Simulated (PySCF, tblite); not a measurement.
# C₅H₁₃BGeO₂: geometry, infrared bands and NMR shifts

Aim: predict the infrared bands and NMR shifts of C₅H₁₃BGeO₂ (`B[C@H](C)CO/C=C/[O][GeH3]`).

Programs: tblite 0.8.0 and PySCF 2.14.0, with density-fitted response routines of our own. Each step states its level of theory. These are calculated values for one molecule in the gas phase, unless marked as measured. Atoms count from 0, in the outputs and in this text.

## (1) The molecule as given

22 atoms, charge 0, multiplicity 1; geometry from: force field or distance geometry start.

Bonds of the start (Å): B0–C1 1.59, C1–C2 1.52, C1–C3 1.51, C3–O4 1.43, O4–C5 1.37, C5–C6 1.33, C6–O7 1.38, O7–Ge8 1.81, B0–H9 1.19, B0–H10 1.21, C1–H11 1.11, C2–H12 1.14, C2–H13 1.11, C2–H14 1.09, C3–H15 1.11, C3–H16 1.11, C5–H17 1.09, C6–H18 1.09, Ge8–H19 1.56, Ge8–H20 1.55, Ge8–H21 1.56.

## (2) Geometry optimisation with GFN2-xTB

What the job is given:

```
{"job": {"kind": "relax", "xc": "GFN2-xTB", "basis": "xTB"}, "charge": 0, "multiplicity": 1}
B     -3.513800     0.774200    -0.269300
C     -2.428900    -0.317100     0.123700
C     -2.258000    -0.296600     1.631300
C     -1.143500     0.095800    -0.550500
O     -0.118300    -0.841300    -0.225600
C      1.172400    -0.777800    -0.680200
C      2.250200    -0.936700     0.075200
O      3.491800    -0.843200    -0.510000
Ge     4.481200     0.666800    -0.560500
H     -3.489100     1.291500    -1.335400
H     -4.622600     0.519800     0.145200
H     -2.732600    -1.324300    -0.241500
H     -2.995500     0.467900     2.035500
H     -2.547800    -1.257400     2.103100
H     -1.273600     0.014900     1.974800
H     -0.832200     1.075100    -0.122200
H     -1.283100     0.174300    -1.651000
H      1.346100    -0.583400    -1.737400
H      2.141500    -1.136000     1.140000
H      5.894000     0.253400    -1.071300
H      4.551300     1.274400     0.865100
H      3.900100     1.725100    -1.540600
```

Run with:

```sh
$ OMP_NUM_THREADS=1 python probes_run.py task.json out
```

This one command runs all jobs of the session in turn.

What it wrote:

```text
step      E/eV     max force
  0    -777.17633    2.640
  1    -777.42675    1.921
  2    -777.62513    1.177
  3    -777.73269    0.882
  4    -777.80297    0.429
  5    -777.82346    0.359
  6    -777.84582    0.338
  7    -777.86397    0.418
  8    -777.88215    0.340
  9    -777.89539    0.256
 10    -777.90493    0.229
 11    -777.91120    0.173
 12    -777.91541    0.128
 13    -777.91811    0.101
 14    -777.92027    0.120
 15    -777.92212    0.090
 16    -777.92377    0.087
 17    -777.92523    0.088
 18    -777.92644    0.092
 19    -777.92744    0.068
 20    -777.92840    0.068
 21    -777.92940    0.064
 22    -777.93055    0.094
 23    -777.93190    0.103
 24    -777.93357    0.120
 25    -777.93575    0.149
 26    -777.93842    0.130
 27    -777.94123    0.143
 28    -777.94417    0.139
 29    -777.94766    0.155
 30    -777.95188    0.208
 31    -777.95689    0.191
 32    -777.96215    0.157
 33    -777.96690    0.134
 34    -777.97125    0.135
 35    -777.97643    0.164
 36    -777.98251    0.206
 37    -777.98202    0.416
 38    -777.99282    0.297
 39    -777.99848    0.223
 40    -778.00756    0.189
 41    -778.02208    0.248
 42    -778.03260    0.228
 43    -778.04380    0.218
 44    -778.04863    0.156
 45    -778.04875    0.324
 46    -778.05527    0.123
 47    -778.05901    0.107
 48    -778.07049    0.167
 49    -778.07508    0.195
 50    -778.07897    0.179
 51    -778.08375    0.210
 52    -778.08801    0.148
 53    -778.09193    0.147
 54    -778.09550    0.116
 55    -778.09789    0.110
 56    -778.09998    0.094
 57    -778.10172    0.102
 58    -778.10375    0.108
 59    -778.10577    0.086
 60    -778.10795    0.106
 61    -778.10999    0.137
 62    -778.11322    0.140
 63    -778.11639    0.143
 64    -778.11949    0.137
 65    -778.12223    0.100
 66    -778.12473    0.116
 67    -778.12675    0.112
 68    -778.12876    0.156
 69    -778.13080    0.122
 70    -778.13361    0.098
 71    -778.13498    0.102
 72    -778.13701    0.117
 73    -778.13845    0.101
 74    -778.14011    0.082
 75    -778.14169    0.103
 76    -778.14330    0.116
 77    -778.14482    0.094
 78    -778.14635    0.084
 79    -778.14783    0.094
 80    -778.14923    0.098
 81    -778.15065    0.087
 82    -778.15239    0.089
 83    -778.15499    0.113
 84    -778.15824    0.119
 85    -778.16135    0.109
 86    -778.16354    0.106
 87    -778.16544    0.090
 88    -778.16748    0.100
 89    -778.16972    0.104
 90    -778.17177    0.095
 91    -778.17367    0.124
 92    -778.17569    0.124
 93    -778.17833    0.140
 94    -778.18062    0.126
 95    -778.18232    0.086
 96    -778.18364    0.100
 97    -778.18523    0.128
 98    -778.18747    0.172
 99    -778.19104    0.140
100    -778.19317    0.125
101    -778.19470    0.086
102    -778.19608    0.106
103    -778.19742    0.105
104    -778.19886    0.082
105    -778.20011    0.081
106    -778.20110    0.061
107    -778.20174    0.065
108    -778.20240    0.058
109    -778.20330    0.064
110    -778.20433    0.070
111    -778.20512    0.073
112    -778.20562    0.060
113    -778.20606    0.048
114    -778.20667    0.058
115    -778.20739    0.058
116    -778.20797    0.042
117    -778.20835    0.048
118    -778.20866    0.046
119    -778.20902    0.058
120    -778.20939    0.052
121    -778.20968    0.036
122    -778.20990    0.033
123    -778.21012    0.038
124    -778.21037    0.043
125    -778.21062    0.037
126    -778.21085    0.040
127    -778.21106    0.035
128    -778.21125    0.027
129    -778.21138    0.026
130    -778.21145    0.018
131    -778.21149    0.011
132    -778.21152    0.011
133    -778.21155    0.011
134    -778.21157    0.012
135    -778.21158    0.010
136    -778.21160    0.007
```

Relaxation path: (not every step is listed)

```csv
step,energy from step 0 (eV),largest force (eV/Å)
0,0.0000,2.6402
1,-0.2504,1.9212
2,-0.4488,1.1773
3,-0.5564,0.8821
4,-0.6266,0.4285
5,-0.6471,0.3591
6,-0.6695,0.3384
7,-0.6876,0.4180
8,-0.7058,0.3402
20,-0.7521,0.0683
32,-0.7858,0.1566
44,-0.8723,0.1563
56,-0.9236,0.0937
68,-0.9524,0.1556
80,-0.9729,0.0976
92,-0.9994,0.1240
104,-1.0225,0.0823
116,-1.0316,0.0422
128,-1.0349,0.0274
131,-1.0352,0.0109
132,-1.0352,0.0106
133,-1.0352,0.0107
134,-1.0352,0.0124
135,-1.0353,0.0103
136,-1.0353,0.0073
```

Close pairs (by a distance rule), those that changed most:

```csv
bond,before (Å),after (Å),change (Å)
Ge8–H19,1.558,1.487,-0.071
O7–Ge8,1.806,1.752,-0.054
Ge8–H21,1.555,1.504,-0.051
C2–H12,1.137,1.088,-0.048
Ge8–H20,1.551,1.503,-0.048
B0–H10,1.211,1.167,-0.043
C2–H13,1.109,1.086,-0.023
C1–C3,1.509,1.531,+0.022
```

The final coordinates are the input of the step that follows.

## (3) Vibrational analysis with GFN2-xTB

What the job is given:

```
{"job": {"kind": "ir", "xc": "GFN2-xTB", "basis": "xTB"}, "charge": 0, "multiplicity": 1}
B     -3.591826     0.364105    -0.581499
C     -2.343305    -0.247443     0.149015
C     -2.372497    -0.184537     1.682421
C     -0.981055     0.229319    -0.362562
O      0.010558    -0.682885     0.079412
C      1.297819    -0.324305    -0.187201
C      2.295671    -1.194042    -0.112914
O      3.609192    -0.903351    -0.315785
Ge     4.315135     0.638086    -0.757887
H     -3.489630     0.828363    -1.648953
H     -4.639243     0.308414    -0.068828
H     -2.398466    -1.315025    -0.121135
H     -2.344975     0.850160     2.018285
H     -3.279019    -0.644182     2.066002
H     -1.512338    -0.705907     2.096092
H     -0.763092     1.235711     0.024292
H     -0.977319     0.274515    -1.460712
H      1.482158     0.717413    -0.443136
H      2.127913    -2.231043     0.142179
H      5.747123     0.242767    -0.821463
H      4.028286     1.663502     0.303132
H      3.768499     1.099753    -2.080388
```

What it wrote:

```text
mode    cm-1     km/mol
  1      18.9      0.27
  2      36.0      0.33
  3      57.8      0.27
  4     100.5      2.01
  5     121.3      0.77
  6     132.8      0.62
  7     163.7      0.82
  8     167.6      0.98
  9     216.0      0.19
 10     249.8      3.15
 11     285.0      1.16
 12     323.6      8.84
 13     364.5      0.47
 14     401.0      0.67
 15     425.3      8.65
 16     507.2    134.23
 17     555.8     35.61
 18     566.7    107.44
 19     653.5     83.20
 20     684.7      3.95
 21     752.4    258.45
 22     776.8     43.76
 23     798.8    141.73
 24     810.1     13.75
 25     827.6    131.38
 26     853.4    106.08
 27     917.8     14.97
 28     946.7     23.53
 29     960.2     26.65
 30     985.8     40.75
 31    1038.9     38.46
 32    1127.2    192.96
 33    1138.4    207.00
 34    1143.6     95.14
 35    1169.1    197.08
 36    1182.4    116.57
 37    1224.8     13.38
 38    1232.1     36.96
 39    1244.1     55.67
 40    1268.6     36.99
 41    1275.9      5.46
 42    1346.9      7.02
 43    1405.5      1.98
 44    1479.2      3.76
 45    1499.9      3.03
 46    1506.9      3.10
 47    1731.0      0.46
 48    1930.6    102.22
 49    1985.9    530.54
 50    2107.0    351.16
 51    2650.4     93.87
 52    2688.1    127.13
 53    2854.1      4.70
 54    2864.5     80.31
 55    2890.2     55.63
 56    2966.0     90.43
 57    3028.3     36.53
 58    3038.8     24.81
 59    3049.3     37.35
 60    3067.9     38.51
```

The strongest bands and the atoms that carry them (share of the mass-weighted mode):

```csv
cm⁻¹,km/mol,atoms
507,134.2,"O7 41 %, Ge8 13 %"
752,258.4,"H19 44 %, H20 26 %, H21 25 %"
799,141.7,"H19 57 %, H21 21 %, H20 21 %"
1127,193.0,"O7 27 %, C6 26 %, C1 13 %"
1138,207.0,"C1 22 %, O7 13 %, C6 12 %"
1169,197.1,"O4 31 %, C5 26 %"
1986,530.5,"H20 52 %, H21 46 %"
2107,351.2,H19 93 %
```

## (4) Shielding tensors: PBE0/pcSseg-1

Settings changed since step 3:

```diff
@@ -1,2 +1,2 @@
-{"job": {"kind": "ir", "xc": "GFN2-xTB", "basis": "xTB"}, "charge": 0, "multiplicity": 1}
+{"job": {"kind": "nmr", "xc": "PBE0", "basis": "pcSseg-1"}, "charge": 0, "multiplicity": 1}
 B     -3.591826     0.364105    -0.581499
```

With the program's defaults for keys left out, this is: GIAO PBE0/pcSseg-1 NMR shielding, non-relativistic, gas phase.

What it wrote:

```text
coarse grid: 80992 points
cycle   1  E = -2449.4619695495  dE =  3.940e-01  |g| = 1.158e+00  |ddm| = 4.164e+00
cycle   2  E = -2449.2441188995  dE =  2.179e-01  |g| = 1.562e+00  |ddm| = 1.799e+00
cycle   3  E = -2449.6056430391  dE = -3.615e-01  |g| = 2.876e-01  |ddm| = 1.321e+00
cycle   4  E = -2449.6193470937  dE = -1.370e-02  |g| = 9.747e-02  |ddm| = 2.576e-01
cycle   5  E = -2449.6207590050  dE = -1.412e-03  |g| = 3.817e-02  |ddm| = 1.014e-01
cycle   6  E = -2449.6210543450  dE = -2.953e-04  |g| = 7.762e-03  |ddm| = 3.487e-02
cycle   7  E = -2449.6210641281  dE = -9.783e-06  |g| = 1.004e-03  |ddm| = 5.771e-03
final grid: 172544 points
cycle   8  E = -2449.6210529561  dE = -8.820e-08  |g| = 9.637e-04  |ddm| = 2.480e-03
cycle   9  E = -2449.6210527972  dE =  1.589e-07  |g| = 1.294e-03  |ddm| = 2.031e-03
cycle  10  E = -2449.6210531791  dE = -3.819e-07  |g| = 3.123e-04  |ddm| = 1.245e-03
cycle  11  E = -2449.6210532001  dE = -2.095e-08  |g| = 4.073e-05  |ddm| = 2.643e-04
cycle  12  E = -2449.6210532004  dE = -3.120e-10  |g| = 6.268e-06  |ddm| = 3.411e-05
converged SCF energy = -2449.6210532004

GIAO shielding tensors (ppm)
atom      isotropic    diamagn.    paramagn.     s11        s22        s33       span
  0 B        9.411     191.434    -182.023    -66.823    -28.345    123.402    190.225
  1 C      140.558     250.826    -110.269    107.580    148.863    165.231     57.651
  2 C      170.615     246.794     -76.179    152.856    172.991    185.998     33.142
  3 C      106.244     248.204    -141.960     69.253    100.310    149.170     79.916
  4 O      255.725     400.631    -144.906    214.988    251.150    301.036     86.048
  5 C       49.697     257.938    -208.241    -25.535     81.602     93.025    118.560
  6 C       44.778     254.741    -209.963    -38.253     67.848    104.739    142.992
  7 O      288.227     400.281    -112.054    230.660    275.299    358.721    128.061
  8 Ge    1426.633    2755.979   -1329.345   1307.505   1327.958   1644.437    336.933
  9 H       23.856      29.283      -5.427     15.426     27.460     28.683     13.257
 10 H       23.850      29.298      -5.448     15.753     27.280     28.517     12.764
 11 H       30.316      32.013      -1.697     25.170     30.695     35.083      9.913
 12 H       30.876      30.468       0.408     27.118     28.668     36.841      9.723
 13 H       30.159      29.113       1.046     25.949     27.185     37.344     11.395
 14 H       29.754      31.570      -1.816     24.074     30.941     34.245     10.171
 15 H       28.191      34.293      -6.101     24.596     28.624     31.354      6.758
 16 H       27.288      33.715      -6.427     22.983     26.809     32.072      9.089
 17 H       25.674      35.913     -10.239     21.777     22.878     32.367     10.589
 18 H       24.590      32.372      -7.781     21.187     24.356     28.229      7.042
 19 H       27.019      27.404      -0.385     19.822     22.596     38.641     18.818
 20 H       26.785      28.807      -2.022     20.646     22.617     37.094     16.448
 21 H       26.788      28.643      -1.855     20.612     22.542     37.210     16.598
```

Wall time 2.1 min (1 thread of Arm Neoverse N1, shared host); peak memory 1.2 GiB.

Shifts follow as δ = σ(reference) − σ, with reference shieldings (ppm) from runs at the same level and on the same kind of geometry: 1H TMS 31.72, 13C TMS 186.9, 17O H2O 336.1, 11B BF3·OEt2 100.1, 73Ge GeMe4 1331. The references are single molecules in the gas phase, so shifts against H2O, NH3, PH3, H3PO4 or CFCl3 are not on the usual liquid scales and can be off by tens of ppm. Atoms listed in one row are averaged.

```csv
atoms,environment,σ (ppm),δ (ppm)
C6,alkene carbon bearing oxygen,44.8,142.1
C5,alkene carbon bearing oxygen,49.7,137.2
C3,sp3 CH2 bonded to O,106.2,80.7
C1,sp3 CH bonded to B,140.6,46.4
C2,methyl carbon,170.6,16.3
"H9, H10",hydrogen on a boron bonded to C,23.85,7.86
H18,hydrogen on an alkene carbon bearing oxygen,24.59,7.13
H17,hydrogen on an alkene carbon bearing oxygen,25.67,6.04
"H19, H20, H21",hydrogen on a germanium bonded to O,26.86,4.85
H16,hydrogen on an sp3 CH2 bonded to O,27.29,4.43
H15,hydrogen on an sp3 CH2 bonded to O,28.19,3.53
"H12, H13, H14",hydrogen on a methyl carbon,30.26,1.45
H11,hydrogen on an sp3 CH bonded to B,30.32,1.40
B0,"boron bonded to C, 2 H",9.4,90.7
O4,ether oxygen,255.7,80.4
O7,"oxygen bonded to C, Ge",288.2,47.9
Ge8,"germanium bonded to O, 3 H",1427,-96
```

The run also stored atomic charges by several schemes (e):

```csv
atoms,Mulliken,IAO,Hirshfeld,ESP fit
B0,0.23,0.07,0.17,0.23
C1,-0.53,-0.25,-0.09,0.27
C2,-0.23,-0.41,-0.12,-0.45
C3,0.11,-0.04,0.01,-0.02
O4,-0.49,-0.35,-0.11,-0.33
C5,0.01,-0.04,-0.03,0.03
C6,0.20,0.01,-0.01,-0.13
O7,-0.68,-0.56,-0.22,-0.33
Ge8,0.50,0.73,0.39,0.46
```

Mayer bond orders: B0–C1 0.97, C1–C2 1.04, C1–C3 1.03, C3–O4 0.89, O4–C5 0.95, C5–C6 1.81, C6–O7 0.96, O7–Ge8 0.78.

## (5) Results

| quantity | value |
| --- | --- |
| strongest single infrared mode (GFN2-xTB) | 1986 cm⁻¹, 531 km/mol |
| zero-point energy (GFN2-xTB) | 102.6 kcal/mol |
| 13C shifts against TMS (PBE0/pcSseg-1) | 142.1, 137.2, 80.7, 46.4, 16.3 ppm |
| 1H shifts against TMS (PBE0/pcSseg-1, means over atoms taken as alike) | 7.86, 7.13, 6.04, 4.85, 4.43, 3.53, 1.45, 1.40 ppm |
| 11B shifts against BF3·OEt2 (PBE0/pcSseg-1) | 90.7 ppm |
| 17O shifts against H2O (PBE0/pcSseg-1) | 80.4, 47.9 ppm |
| 73Ge shifts against GeMe4 (PBE0/pcSseg-1) | -96 ppm |

In words: Relaxing lowered the energy by 1.035 eV in 136 steps; the close pair that moved most is Ge8–H19, from 1.558 to 1.487 Å. No mode is imaginary among the 60: a minimum at this level. The strongest single mode, at 1986 cm⁻¹, moves mainly H20 and H21. GFN2-xTB is a fitted tight-binding method: band positions and strengths are rough. Its intensities can rank the bands wrongly. At PBE0/pcSseg-1: The widest tensor belongs to Ge8: span 337 ppm, with a paramagnetic part of -1329 ppm. Spin-orbit coupling is left out, which matters for shieldings and couplings at and beside the heavy atoms.
